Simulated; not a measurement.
# Li5C: one candidate of a structure search

Aim: relax a trial structure of Li5C and see where it ends.

Method: DFT PBE, scalar-relativistic, plane waves, PAW.

1 further run of the same task is left out (it didn't finish).

**1. Starting point**

Symmetry: P-6m2, No. 187, hexagonal system. The conventional cell has a = 4.914 Å, b = 4.914 Å, c = 4.001 Å, α = 90.00°, β = 90.00°, γ = 120.00°. Around Li (site symmetry -6m2) lie 2 Li at 2.00 Å. Li (site symmetry mm2) has 1 C at 1.68 Å as nearest neighbours. C (site symmetry -6m2) is surrounded by 3 Li at 1.68 Å.

Structure file:

```cif
data_structure
_symmetry_space_group_name_H-M 'P 1'
_symmetry_Int_Tables_number 1
_cell_length_a 4.9142
_cell_length_b 4.9142
_cell_length_c 4.0006
_cell_angle_alpha 90.000
_cell_angle_beta 90.000
_cell_angle_gamma 120.000
_cell_volume 83.67
loop_
_atom_site_label
_atom_site_type_symbol
_atom_site_fract_x
_atom_site_fract_y
_atom_site_fract_z
_atom_site_occupancy
Li1 Li 0.00000 0.00000 0.50000 1
Li2 Li 0.53113 0.46887 0.00000 1
Li3 Li 0.53113 0.06227 0.00000 1
Li4 Li 0.93773 0.46887 0.00000 1
Li5 Li 0.00000 0.00000 0.00000 1
C1 C 0.33333 0.66667 0.00000 1
```

The cell is invented: random cell by space group and Wyckoff sites (P-6m2, No. 187). Lengths come from tabulated atomic sizes and are only a guess.

**2. The guess as it stands, on a coarse mesh**

Contents of input.yaml:

```yaml
crystal:
  lattice:
    - [4.91419476, 0.0, 0.0]
    - [-2.45709738, 4.2558175, 0.0]
    - [0.0, 0.0, 4.00059398]
  atoms:
    - { symbol: Li, position: [0.0, 0.0, 0.5] }
    - { symbol: Li, position: [0.53113473, 0.46886527, 0.0] }
    - { symbol: Li, position: [0.53113473, 0.06226946, 0.0] }
    - { symbol: Li, position: [0.93773054, 0.46886527, 0.0] }
    - { symbol: Li, position: [0.0, 0.0, 0.0] }
    - { symbol: C, position: [0.33333333, 0.66666667, 0.0] }
basis:
  ecutwfc: 420
kpoints:
  mp_grid: { grid: [6, 6, 4] }
hamiltonian:
  xc: pbe
scf:
  occupations: { method: gaussian, width: 0.1 }
  lower_state_search: "off"
output:
  forces: true
  stress: true
  eigenvalues: true
```

Started as:

```console
> dft run input.yaml --threads 1 --pin off --max-ram 2048MiB --backend cpu --events-out ev --progress --plain --runs-dir out
```

The program printed, cut to the lines that bear on the results:

```text
Warning: RAYON_NUM_THREADS=1 ignored (pool sized by the plan → 1); use --threads N
[...]
Pseudopotentials: kind: paw
Pseudopotential: Li, paw, valence charge 3, recommended cutoff 420 eV (normal), Li.paw
Pseudopotential: C, paw, valence charge 4, recommended cutoff 420 eV (normal), C.paw
Functional definition: PBE
[...]
Crystal: 6 atoms, lattice volume = 83.668 Å³
Basis set: ecut = 420 eV, 1675 PW (Γ), exchange–correlation on 72×72×54 points (8 copies of the dense FFT grid, shifted against one another)
Bands: 16, of which v1, the nominal top of the filled ones, is band 10 counted from 1 (9 counted from 0)
Symmetry: 12 space group operations
Space group: P-6m2 (ITA 187), of the structure as read, at distance tolerance 4.4e-5 Å
[...]
--- Forces (eV/Å), atoms counted from 1 ---
  atom   1  Li    -0.00000000    -0.00000000     0.00000000
  atom   2  Li    -0.27274083     0.15746699     0.00000000
  atom   3  Li    -0.00000000    -0.31493398     0.00000000
  atom   4  Li     0.27274083     0.15746699     0.00000000
  atom   5  Li     0.00000000    -0.00000000     0.00000000
  atom   6  C     -0.00000000     0.00000000     0.00000000
[...]
--- Stress (GPa, compression-positive) ---
       16.824640       0.000000       0.000000
        0.000000      16.824640       0.000000
        0.000000       0.000000       8.142384
  P = ⅓ Tr σ = 13.9306 GPa (139.306 kbar)
--- Band table (eV; the first three rows and the last of 21) ---
  k-point 0: bands = ["-45.8079", "-45.0437", "-43.8235", "-43.5468", "-43.5468", "-6.6604", "0.1518", "0.6118", "0.6118", "1.6744", "3.9353", "3.9353", "5.4580", "6.3354", "8.4032", "9.7362"]
[...]
```

Run time: 3.1 s. Hardware: 1 thread of Arm Neoverse V1, shared host; peak memory 0.27 GiB.

From the probe: pressure 13.9 GPa, largest force 0.31 eV/Å, gap on this mesh none (metal). A guess like this is first relaxed loosely on the coarse mesh.

**3. Spin check on a coarse mesh**

Changes to input.yaml since step 2:

```diff
@@ -11,3 +11,3 @@
     - { symbol: Li, position: [0.0, 0.0, 0.0] }
-    - { symbol: C, position: [0.33333333, 0.66666667, 0.0] }
+    - { symbol: C, position: [0.33333333, 0.66666667, 0.0], spin: 1.0 }
 basis:
@@ -25 +25,4 @@
   eigenvalues: true
+  populations: true
+magnetization:
+  spin_polarized: true
```

Started as:

```console
> dft run input.yaml --threads 1 --pin off --max-ram 2048MiB --backend cpu --events-out ev --progress --plain --runs-dir out
```

The program printed, cut to the lines that bear on the results:

```text
[...]
SCF converged after 17 iterations
Magnetization: 0.8206 μB (9.9103 up, 9.0897 down)
Absolute magnetization: 0.8408 μB (∫|ρ↑−ρ↓|, with the PAW one-centre terms)
Spin contamination: 0.0123 ħ² per cell (⟨S²⟩ above its minimum at these occupations)
[...]
  k-point 0 ↑: bands = ["-45.7915", "-45.0656", "-43.8991", "-43.6188", "-43.6188", "-6.9055", "-0.0246", "0.5131", "0.5131", "1.3712", "3.8433", "3.8433", "5.2597", "6.0851", "8.3291", "9.4793"]
[...]
--- Löwdin populations: 6 sites ---
  site symbol       q [e]    m [muB]
     0     Li      2.5290     0.0010
     1     Li      2.5372     0.0613
     2     Li      2.5372     0.0613
     3     Li      2.5372     0.0613
     4     Li      2.6232    -0.0118
     5      C      5.6049     0.5609
  spilling = 0.033229 (of n_electrons = 19.000000)
```

It took 13 s on 1 thread of Arm Neoverse V1, shared host; peak memory 0.31 GiB.

By site:

```csv
atom,moment in the atom's sphere (μB),Löwdin electrons
Li1,0.00,2.53
Li2,0.02,2.54
Li3,0.02,2.54
Li4,0.02,2.54
Li5,0.00,2.62
C6,0.23,5.60
```

The Löwdin counts miss 0.63 of the 19 electrons, which the atomic orbitals do not span, so they are no charges.

The same cell is solved with trial moments on C. The largest site moment that stays is 0.23 μB and the cell's total 0.82 μB. The workflow keeps spin only above 0.25 μB on a site, so the next run goes without spin, although a moment survived, so a magnetic state may lie a little lower.

**4. Rough relaxation on the coarse mesh**

Changes to input.yaml since step 3:

```diff
@@ -11,3 +11,3 @@
     - { symbol: Li, position: [0.0, 0.0, 0.0] }
-    - { symbol: C, position: [0.33333333, 0.66666667, 0.0], spin: 1.0 }
+    - { symbol: C, position: [0.33333333, 0.66666667, 0.0] }
 basis:
@@ -25,4 +25,6 @@
   eigenvalues: true
-  populations: true
-magnetization:
-  spin_polarized: true
+relax:
+  adjacent_minimum: "off"
+  f_tol: 0.04
+  max_steps: 70
+  cell: { stress_tol: 0.4 }
```

Started as:

```console
> dft run input.yaml --threads 1 --pin off --max-ram 2048MiB --backend cpu --events-out ev --progress --plain --runs-dir out
```

The program printed:

```text
Warning: RAYON_NUM_THREADS=1 ignored (pool sized by the plan → 1); use --threads N
Engine: dft, aarch64-unknown-linux-gnu
[... 4 set-up lines as earlier in the session ...]
  parameter kappa = 0.804
  parameter beta = 0.06672455060314922
  exchange = pbe_x(kappa = kappa, mu = beta*pi^2/3)
  correlation = pbe_c(beta = beta)
Crystal: 6 atoms, lattice volume = 83.668 Å³
Basis set: ecut = 420 eV, 1675 PW (Γ), exchange–correlation on 72×72×54 points (8 copies of the dense FFT grid, shifted against one another)
Bands: 16, of which v1, the nominal top of the filled ones, is band 10 counted from 1 (9 counted from 0)
[... 2 set-up lines as earlier in the session ...]
k-points: 21 of 144 (time reversal used)
Non-local potential: Li, projectors of the file, l = 0: 3, l = 1: 2, l = 2: 1
Non-local potential: C, projectors of the file, l = 0: 2, l = 1: 2, l = 2: 1
PAW form: soft (Blöchl's): semilocal exchange-correlation on the pseudo side does not see the compensation charge
PAW one-centre angular grid: Li, 110 points (default); XC on 64 Gauss nodes
PAW one-centre angular grid: C, 110 points (default); XC on 64 Gauss nodes
Initial density: superposition of atomic densities (neutral atoms: chi_scale 0, normalization atom), corrected by the library's trained network
Initial wavefunctions: pseudopotential atomic-orbital guess
Functional: x = pbe(κ = 0.804, μ = 0.2195149727645171), c = pbe(β = 0.06672455060314922)
SCF iter   1: F=—  HF=-1266.419971 eV  |F-HF|=—  |Δ(HF+E_count)|=         —  Δρ=5.98e-3  dr2=7.60e-2  ethr=1.77e-3  ⟨swp⟩=5.6  Hψ=1781  notcnv=0
preconditioner: auto → none  [metal: Δε(μ)=0.038 eV  Ē_g=6.333 eV  σ=0.100 eV  W_gap=0.21  n_scr=8 (ndim 8)  ℏωp=12.2 eV  f_vac=0.000  D(μ)=5.14/eV (n_scr^D=46)  sad-step TF]
SCF iter   2: F=—  HF=-1266.411167 eV  |F-HF|=—  |Δ(HF+E_count)|=   8.80e-3  Δρ=4.08e-3  dr2=4.10e-2  ethr=4.00e-4  ⟨swp⟩=1.0  Hψ=504  notcnv=0
SCF iter   3: F=—  HF=-1266.402194 eV  |F-HF|=—  |Δ(HF+E_count)|=   8.97e-3  Δρ=8.67e-4  dr2=1.32e-3  ethr=2.16e-4  ⟨swp⟩=2.1  Hψ=380  notcnv=0
SCF iter   4: F=—  HF=-1266.402042 eV  |F-HF|=—  |Δ(HF+E_count)|=   1.52e-4  Δρ=1.32e-4  dr2=4.20e-5  ethr=6.95e-6  ⟨swp⟩=1.9  Hψ=349  notcnv=0
SCF iter   5: F=—  HF=-1266.402062 eV  |F-HF|=—  |Δ(HF+E_count)|=   1.96e-5  Δρ=5.10e-5  dr2=3.54e-6  ethr=2.21e-7  ⟨swp⟩=2.0  Hψ=350  notcnv=0  defer=2
SCF iter   6: F=-1266.402062 eV  HF=-1266.402062 eV  |F-HF|=1.42e-9  |Δ(HF+E_count)|=   9.92e-8  Δρ=7.49e-6  dr2=3.61e-8  ethr=5.26e-10  ⟨swp⟩=7.0  Hψ=1375  notcnv=0
SCF 1 converged in 6 iterations: F = -1266.402062 eV  dr2 = 3.61e-8
relax step   1: F+E_penalty+E_count = -1266.40206163 eV  Δ(F+E_penalty+E_count) = +0.000e0 eV  max|allowed force component| = 3.150e-1 eV/Å  Δτ_max = 0.0000 Å  P = +13.931 GPa  Ω = 83.668 Å³  (6 SCF iters, dr2 threshold 1.00e-7 eV, accepted)
Crystal: 6 atoms, lattice volume = 96.035 Å³
Basis set: ecut = 420 eV, 1881 PW (Γ), exchange–correlation on 72×72×54 points (8 copies of the dense FFT grid, shifted against one another)
Initial density: handed on by an earlier stage of this run
Initial wavefunctions: those handed on with the density
iter 1 solved again at ethr=1.12e-3 eV; its pass at ethr=3.10e-3 eV (dr2=2.12e-1 eV) is discarded
SCF iter   1: F=—  HF=-1267.299949 eV  |F-HF|=—  |Δ(HF+E_count)|=         —  Δρ=9.88e-3  dr2=2.13e-1  ethr=1.12e-3  ⟨swp⟩=1.0  Hψ=2204  notcnv=0
preconditioner: auto → Kerker (q_TF=auto, 2.083 Å⁻¹)  [metal: Δε(μ)=0.074 eV  Ē_g=5.872 eV  σ=0.100 eV  W_gap=0.37  n_scr=20 (ndim 8)  ℏωp=11.4 eV  f_vac=0.000  D(μ)=4.62/eV (n_scr^D=44)]
SCF iter   2: F=—  HF=-1267.279283 eV  |F-HF|=—  |Δ(HF+E_count)|=   2.07e-2  Δρ=5.15e-3  dr2=5.86e-2  ethr=1.12e-3  ⟨swp⟩=1.0  Hψ=336  notcnv=0
SCF iter   3: F=—  HF=-1267.270948 eV  |F-HF|=—  |Δ(HF+E_count)|=   8.34e-3  Δρ=9.47e-4  dr2=2.66e-3  ethr=3.09e-4  ⟨swp⟩=1.0  Hψ=336  notcnv=0
SCF iter   4: F=—  HF=-1267.270742 eV  |F-HF|=—  |Δ(HF+E_count)|=   2.05e-4  Δρ=3.04e-4  dr2=9.79e-5  ethr=1.40e-5  ⟨swp⟩=2.2  Hψ=419  notcnv=0
SCF iter   5: F=—  HF=-1267.270792 eV  |F-HF|=—  |Δ(HF+E_count)|=   4.97e-5  Δρ=8.79e-5  dr2=1.39e-5  ethr=5.15e-7  ⟨swp⟩=2.6  Hψ=540  notcnv=0
SCF iter   6: F=—  HF=-1267.270798 eV  |F-HF|=—  |Δ(HF+E_count)|=   5.87e-6  Δρ=2.86e-5  dr2=1.49e-6  ethr=7.31e-8  ⟨swp⟩=2.3  Hψ=460  notcnv=0
SCF iter   7: F=-1267.270798 eV  HF=-1267.270798 eV  |F-HF|=3.23e-8  |Δ(HF+E_count)|=   5.36e-7  Δρ=7.05e-6  dr2=1.02e-7  ethr=3.16e-9  ⟨swp⟩=5.4  Hψ=1467  notcnv=0
SCF 2 converged in 7 iterations: F = -1267.270798 eV  dr2 = 1.02e-7
relax step   2: F+E_penalty+E_count = -1267.27079824 eV  Δ(F+E_penalty+E_count) = -8.687e-1 eV  max|allowed force component| = 4.367e-1 eV/Å  Δτ_max = 0.0210 Å  P = +8.500 GPa  Ω = 96.035 Å³  energy of the carried Pulay correction = -4.177e-3 eV  (7 SCF iters, dr2 threshold 6.00e-7 eV, accepted)
Crystal: 6 atoms, lattice volume = 109.536 Å³
Basis set: ecut = 420 eV, 2133 PW (Γ), exchange–correlation on 72×72×54 points (8 copies of the dense FFT grid, shifted against one another)
iter 1 solved again at ethr=2.27e-4 eV; its pass at ethr=3.10e-3 eV (dr2=4.31e-2 eV) is discarded
SCF iter   1: F=—  HF=-1267.865230 eV  |F-HF|=—  |Δ(HF+E_count)|=         —  Δρ=4.52e-3  dr2=4.32e-2  ethr=2.27e-4  ⟨swp⟩=1.0  Hψ=2407  notcnv=0
preconditioner: auto → Kerker (q_TF=auto, 2.037 Å⁻¹)  [metal: Δε(μ)=0.047 eV  Ē_g=5.615 eV  σ=0.100 eV  W_gap=0.26  n_scr=20 (ndim 8)  ℏωp=10.6 eV  f_vac=0.000  D(μ)=4.38/eV (n_scr^D=26)]
SCF iter   2: F=—  HF=-1267.858436 eV  |F-HF|=—  |Δ(HF+E_count)|=   6.79e-3  Δρ=2.60e-3  dr2=1.90e-2  ethr=2.27e-4  ⟨swp⟩=1.0  Hψ=336  notcnv=0
SCF iter   3: F=—  HF=-1267.854490 eV  |F-HF|=—  |Δ(HF+E_count)|=   3.95e-3  Δρ=7.95e-4  dr2=2.18e-3  ethr=9.97e-5  ⟨swp⟩=1.1  Hψ=341  notcnv=0
SCF iter   4: F=—  HF=-1267.854405 eV  |F-HF|=—  |Δ(HF+E_count)|=   8.49e-5  Δρ=2.51e-4  dr2=1.63e-4  ethr=1.14e-5  ⟨swp⟩=2.2  Hψ=410  notcnv=0
SCF iter   5: F=—  HF=-1267.854349 eV  |F-HF|=—  |Δ(HF+E_count)|=   5.65e-5  Δρ=7.51e-5  dr2=1.47e-5  ethr=8.56e-7  ⟨swp⟩=2.3  Hψ=419  notcnv=0
SCF iter   6: F=—  HF=-1267.854352 eV  |F-HF|=—  |Δ(HF+E_count)|=   3.18e-6  Δρ=2.47e-5  dr2=1.51e-6  ethr=7.72e-8  ⟨swp⟩=2.0  Hψ=518  notcnv=0
SCF iter   7: F=-1267.854352 eV  HF=-1267.854352 eV  |F-HF|=1.61e-8  |Δ(HF+E_count)|=   6.03e-9  Δρ=6.50e-6  dr2=9.57e-8  ethr=3.16e-9  ⟨swp⟩=5.5  Hψ=1532  notcnv=0
SCF 3 converged in 7 iterations: F = -1267.854352 eV  dr2 = 9.57e-8
relax step   3: F+E_penalty+E_count = -1267.85435168 eV  Δ(F+E_penalty+E_count) = -5.836e-1 eV  max|allowed force component| = 4.622e-2 eV/Å  Δτ_max = 0.0497 Å  P = +4.886 GPa  Ω = 109.536 Å³  energy of the carried Pulay correction = -8.133e-3 eV  (7 SCF iters, dr2 threshold 6.00e-7 eV, accepted)
[... from here on, the SCF cycles and remarks between the steps are left out ...]
relax step   4: F+E_penalty+E_count = -1268.13297451 eV  Δ(F+E_penalty+E_count) = -2.786e-1 eV  max|allowed force component| = 1.142e-1 eV/Å  Δτ_max = 0.0126 Å  P = +2.236 GPa  Ω = 122.517 Å³  energy of the carried Pulay correction = -1.146e-2 eV  (7 SCF iters, dr2 threshold 6.00e-7 eV, accepted)
relax step   5: F+E_penalty+E_count = -1268.24701430 eV  Δ(F+E_penalty+E_count) = -1.140e-1 eV  max|allowed force component| = 1.085e-2 eV/Å  Δτ_max = 0.0223 Å  P = +0.810 GPa  Ω = 133.891 Å³  energy of the carried Pulay correction = -1.405e-2 eV  (7 SCF iters, dr2 threshold 6.00e-7 eV, accepted)
relax step   6: F+E_penalty+E_count = -1268.27679672 eV  Δ(F+E_penalty+E_count) = -2.978e-2 eV  max|allowed force component| = 1.321e-2 eV/Å  Δτ_max = 0.0047 Å  P = +0.118 GPa  Ω = 141.371 Å³  energy of the carried Pulay correction = -1.562e-2 eV  (6 SCF iters, dr2 threshold 6.00e-7 eV, accepted)
relax step   7: F+E_penalty+E_count = -1268.43299735 eV  Δ(F+E_penalty+E_count) = -1.562e-1 eV  max|allowed force component| = 1.658e-2 eV/Å  Δτ_max = 0.0000 Å  P = +1.103 GPa  Ω = 141.371 Å³  stress off target by 1.42e0 GPa  SCF on the basis re-selected at this cell (its energy is not comparable with the rows above)  (7 SCF iters)
relax step   8: F+E_penalty+E_count = -1268.48526140 eV  Δ(F+E_penalty+E_count) = -5.226e-2 eV  max|allowed force component| = 5.295e-3 eV/Å  Δτ_max = 0.0094 Å  P = +0.559 GPa  Ω = 150.596 Å³  energy of the carried Pulay correction = -2.402e-3 eV  (6 SCF iters, dr2 threshold 6.00e-7 eV, accepted)
relax step   9: F+E_penalty+E_count = -1268.50576758 eV  Δ(F+E_penalty+E_count) = -2.051e-2 eV  max|allowed force component| = 4.428e-3 eV/Å  Δτ_max = 0.0080 Å  P = +0.132 GPa  Ω = 159.644 Å³  energy of the carried Pulay correction = -6.023e-3 eV  (6 SCF iters, dr2 threshold 6.00e-7 eV, accepted)
relax step  10: F+E_penalty+E_count = -1268.50671457 eV  Δ(F+E_penalty+E_count) = -9.470e-4 eV  max|allowed force component| = 1.569e-3 eV/Å  Δτ_max = 0.0027 Å  P = -0.018 GPa  Ω = 163.497 Å³  energy of the carried Pulay correction = -7.751e-3 eV  (8 SCF iters, accepted)
Basis set: ecut = 420 eV, 3199 PW (Γ), exchange–correlation on 80×80×80 points (8 copies of the dense FFT grid, shifted against one another)
iter 1 solved again at ethr=2.49e-6 eV; its pass at ethr=3.10e-3 eV (dr2=4.72e-4 eV) is discarded
SCF iter   1: F=—  HF=-1268.508500 eV  |F-HF|=—  |Δ(HF+E_count)|=         —  Δρ=5.02e-4  dr2=3.49e-4  ethr=2.49e-6  ⟨swp⟩=1.7  Hψ=2279  notcnv=0
preconditioner: auto → Kerker (q_TF=auto, 1.906 Å⁻¹)  [metal: Δε(μ)=0.092 eV  Ē_g=4.832 eV  σ=0.100 eV  W_gap=0.41  n_scr=20 (ndim 8)  ℏωp=8.7 eV  f_vac=0.000  D(μ)=3.94/eV (n_scr^D=20)]
SCF iter   2: F=—  HF=-1268.514156 eV  |F-HF|=—  |Δ(HF+E_count)|=   5.66e-3  Δρ=2.18e-4  dr2=1.02e-5  ethr=1.83e-6  ⟨swp⟩=2.0  Hψ=383  notcnv=0
SCF iter   3: F=—  HF=-1268.515790 eV  |F-HF|=—  |Δ(HF+E_count)|=   1.63e-3  Δρ=7.95e-5  dr2=2.46e-6  ethr=5.37e-8  ⟨swp⟩=2.4  Hψ=495  notcnv=0
SCF iter   4: F=—  HF=-1268.515996 eV  |F-HF|=—  |Δ(HF+E_count)|=   2.06e-4  Δρ=1.63e-5  dr2=5.75e-7  ethr=1.30e-8  ⟨swp⟩=2.0  Hψ=442  notcnv=0
SCF iter   5: F=—  HF=-1268.516002 eV  |F-HF|=—  |Δ(HF+E_count)|=   5.50e-6  Δρ=2.69e-6  dr2=4.23e-8  ethr=3.03e-9  ⟨swp⟩=2.1  Hψ=385  notcnv=0
SCF iter   6: F=-1268.516002 eV  HF=-1268.516002 eV  |F-HF|=3.00e-10  |Δ(HF+E_count)|=   4.17e-8  Δρ=9.66e-7  dr2=2.64e-9  ethr=2.02e-11  ⟨swp⟩=3.0  Hψ=1090  notcnv=0
SCF 11 converged in 6 iterations: F = -1268.516002 eV  dr2 = 2.64e-9
relax step  11: F+E_penalty+E_count = -1268.51600191 eV  Δ(F+E_penalty+E_count) = -9.287e-3 eV  max|allowed force component| = 2.400e-3 eV/Å  Δτ_max = 0.0000 Å  P = +0.006 GPa  Ω = 163.497 Å³  stress off target by 8.93e-2 GPa  SCF on the basis re-selected at this cell (its energy is not comparable with the rows above)  (6 SCF iters)
basis re-selected at this cell: Δ(F+E_penalty+E_count) = -9.287e-3 eV, ΔP = +0.024 GPa vs the last step (what re-selecting the basis moved, of the pressure what is left beyond the Pulay correction that the steps carried, after the strain that the cell walked since its last selection, with what the two solves' SCF thresholds leave and, on support functions, any second-order correction that the steps lacked; it is no measure of the basis error at this ecutwfc). The dense FFT grid was sized anew with the basis: this SCF ran on 40×40×40 points, the steps before it on 40×40×36, so part of this shift can come from that change (see relax.cell in the input reference). This SCF's stress stands 8.93e-2 GPa from its target on what of the cell is left free (relax.cell.stress_tol is 4.00e-1 GPa) and its largest allowed force component is 2.40e-3 eV/Å (relax.f_tol is 4.00e-2 eV/Å): within both
SCF converged after 6 iterations
Free energy (F): -1268.516002 eV
Harris-Foulkes:  -1268.516002 eV  (|F-HF|=3.00e-10)
Internal energy: -1268.496351 eV  (E = F + TS)
E sigma→0 (E₀):  -1268.506176 eV
Entropy (-TS):   -0.019651 eV (-3.275 meV/atom)
Fermi energy:    -0.481991 eV
--- Per-component energies (eV) ---
  E_band       = -495.463036
  E_kinetic    = 186.513377
  E_local      = -1045.455304  (includes V_loc(G=0)·N_el)
  E_nonlocal   = -137.777520
  E_hartree    = 344.599450
  E_xc         = -94.941679
  E_vxc        = -119.627750  (∫ρ·V_xc dr)
  E_paw        = -203.074234  (= ΣΔE_a)
  E_vpaw       = -68.314896  (= ΣTr[D̂ρ^β])
  E_aug_tail   = 0.000080  (compensation charges beyond the density's cutoff)
  E_ewald      = -318.360521
  E_smearing   = -0.019651  (= −TS)
  E_closure    = -0.000000  (closes the sum)
  Σ components = -1268.516002   (vs F -1268.516002, Δ=0.00e0)
--- Forces (eV/Å), atoms counted from 1 ---
  atom   1  Li     0.00000000     0.00000000     0.00000000
  atom   2  Li    -0.00207809     0.00119979     0.00000000
  atom   3  Li    -0.00000000    -0.00239957     0.00000000
  atom   4  Li     0.00207809     0.00119979     0.00000000
  atom   5  Li     0.00000000    -0.00000000     0.00000000
  atom   6  C      0.00000000     0.00000000     0.00000000
  max |Σ_I F_I| component: 1.32e-16 eV/Å
--- Stress (GPa, compression-positive) ---
       -0.035082       0.000000       0.000000
        0.000000      -0.035082       0.000000
        0.000000       0.000000       0.089250
  P = ⅓ Tr σ = 0.0064 GPa (0.064 kbar)
--- Band table (eV; the first three rows and the last of 21) ---
  k-point 0: bands = ["-48.8678", "-47.5253", "-46.0119", "-45.9871", "-45.9871", "-8.6427", "-2.1500", "-1.1879", "-1.1879", "-0.8057", "1.3321", "1.3321", "1.6435", "1.8236", "3.3417", "4.9143"]
  k-point 1: bands = ["-48.8678", "-47.5254", "-46.0119", "-45.9871", "-45.9871", "-8.6327", "-2.0408", "-1.1447", "-1.1447", "-1.0921", "1.1434", "1.5338", "1.5338", "2.1302", "3.9614", "4.0237"]
  k-point 2: bands = ["-48.8677", "-47.5254", "-46.0119", "-45.9871", "-45.9871", "-8.6227", "-1.8555", "-1.4266", "-1.1002", "-1.1002", "0.8869", "1.8681", "1.8681", "2.2940", "3.1793", "3.1793"]
  k-point 20: bands = ["-48.8677", "-47.5254", "-46.0083", "-45.9909", "-45.9871", "-8.6036", "-1.9519", "-1.3510", "-0.8367", "-0.1135", "-0.0784", "0.5835", "0.8629", "1.6176", "2.8400", "5.0276"]
--- Relaxed structure (9 steps of the walk, 9 accepted, 2 SCFs on fresh bases) ---
  F+E_penalty+E_count = -1268.51600191 eV   max|allowed force component| = 2.400e-3 eV/Å   (the final SCF, on the basis selected at the relaxed cell)
  cell:  # Å, volume = 163.4973 Å³
    - [5.889341916539289, -4.1835629644268095e-33, 0.0]
    - [-2.9446709582696444, 5.100319711295557, 0.0]
    - [0.0, 0.0, 5.443100228180988]
  atoms:
    - { symbol: Li, position: [-3.633781351390325e-17, 3.1119761927492636e-17, 0.5] }
    - { symbol: Li, position: [0.5158086805644102, 0.48419131943558985, 0.0] }
    - { symbol: Li, position: [0.5158086805644101, 0.03161736112882041, 0.0] }
    - { symbol: Li, position: [0.9683826388711795, 0.48419131943558985, 0.0] }
    - { symbol: Li, position: [-3.633781351390325e-17, 3.1119761927492636e-17, 0.0] }
    - { symbol: C, position: [0.3333333333333333, 0.6666666666666666, 0.0] }
```

Run time: 47 s. Hardware: 1 thread of Arm Neoverse V1, shared host; peak memory 0.36 GiB.

Step by step:

| step | E - E(step 1) (eV/cell) | largest force component (eV/Å) | pressure (GPa) | volume (Å³) |
| --- | --- | --- | --- | --- |
| 1 | 0.0000 | 0.3150 | 13.93 | 83.67 |
| 2 | -0.8687 | 0.4367 | 8.50 | 96.04 |
| 3 | -1.4523 | 0.0462 | 4.89 | 109.54 |
| 4 | -1.7309 | 0.1142 | 2.24 | 122.52 |
| 5 | -1.8450 | 0.0108 | 0.81 | 133.89 |
| 6 | -1.8747 | 0.0132 | 0.12 | 141.37 |
| 7 | -2.0309 | 0.0166 | 1.10 | 141.37 |
| 8 | -2.0832 | 0.0053 | 0.56 | 150.60 |
| 9 | -2.1037 | 0.0044 | 0.13 | 159.64 |
| 10 | -2.1047 | 0.0016 | -0.02 | 163.50 |
| 11 | -2.1139 | 0.0024 | 0.01 | 163.50 |

Step 1 is the start. Steps 7, 11 each repeat the geometry before them on a plane-wave basis chosen anew, so the energy can jump there without any move.

|  | before | after | change |
| --- | --- | --- | --- |
| a (Å) | 4.914 | 5.889 | +19.8 % |
| b (Å) | 4.914 | 5.889 | +19.8 % |
| c (Å) | 4.001 | 5.443 | +36.1 % |
| volume (Å³/atom) | 13.94 | 27.25 | +95.4 % |
| shortest distance (Å) | 1.684 | 1.861 | +10.6 % |
| space group (0.01 Å) | P-6m2 | P-6m2 | same |

The run keeps the 12 symmetry operations of the start, so it could not have lowered the symmetry.

[end of part 1 of 2]
